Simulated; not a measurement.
# CsHgF3: the cost of one run

Method: DFT PBEsol, scalar-relativistic, plane waves, PAW.

3 further runs of the same task are left out: 2 that didn't finish, 1 set aside as unsound or not needed.

## Step 1: The structure to begin with

Symmetry: Pm-3m, No. 221, cubic system. Conventional cell: a = 4.570 Å, b = 4.570 Å, c = 4.570 Å, α = 90.00°, β = 90.00°, γ = 90.00°. Around Cs (site symmetry m-3m) lie 12 F at 3.23 Å. Around Hg (site symmetry m-3m) lie 6 F at 2.29 Å. F (site symmetry 4/mmm) is surrounded by 2 Hg at 2.29 Å and 4 Cs at 3.23 Å.

Structure file:

```cif
data_structure
_symmetry_space_group_name_H-M 'Pm-3m'
_symmetry_Int_Tables_number 221
_cell_length_a 4.5700
_cell_length_b 4.5700
_cell_length_c 4.5700
_cell_angle_alpha 90.000
_cell_angle_beta 90.000
_cell_angle_gamma 90.000
_cell_volume 95.44
loop_
_atom_site_label
_atom_site_type_symbol
_atom_site_symmetry_multiplicity
_atom_site_Wyckoff_symbol
_atom_site_fract_x
_atom_site_fract_y
_atom_site_fract_z
_atom_site_occupancy
Cs1 Cs 1 a 0.00000 0.00000 0.00000 1
Hg1 Hg 1 b 0.50000 0.50000 0.50000 1
F1 F 3 c 0.00000 0.50000 0.50000 1
```

The structure comes from the Crystallography Open Database.

## Step 2: A change within a subgroup

The change: strain xx, yy, zz, yz, xz, xy = +3.6, -5.4, +3.6, +0.0, +0.0, +0.0 %.

File input.yaml:

```yaml
crystal:
  lattice:
    - [4.733149, 0.0, 0.0]
    - [0.0, 4.321849, 0.0]
    - [0.0, 0.0, 4.733149]
  atoms:
    - { symbol: Cs, position: [0.0, 0.0, 0.0] }
    - { symbol: Hg, position: [0.5, 0.5, 0.5] }
    - { symbol: F, position: [0.0, 0.5, 0.5] }
    - { symbol: F, position: [0.5, 0.0, 0.5] }
    - { symbol: F, position: [0.5, 0.5, 0.0] }
basis:
  ecutwfc: 420
kpoints:
  mp_grid: { grid: [8, 8, 8] }
hamiltonian:
  xc: pbesol
scf:
  occupations: { method: gaussian, width: 0.05 }
output:
  forces: true
  stress: true
  eigenvalues: true
  populations: true
```

The run is started by

```sh
$ dft run input.yaml --threads 1 --pin off --max-ram 1331MiB --backend cpu --events-out ev --progress --plain --runs-dir out
```

**Question.** How long does this run take on 1 thread of an x86-64 CPU, shared host, and how much memory does it need?

About 6.5 s, with a peak of 0.47 GiB.
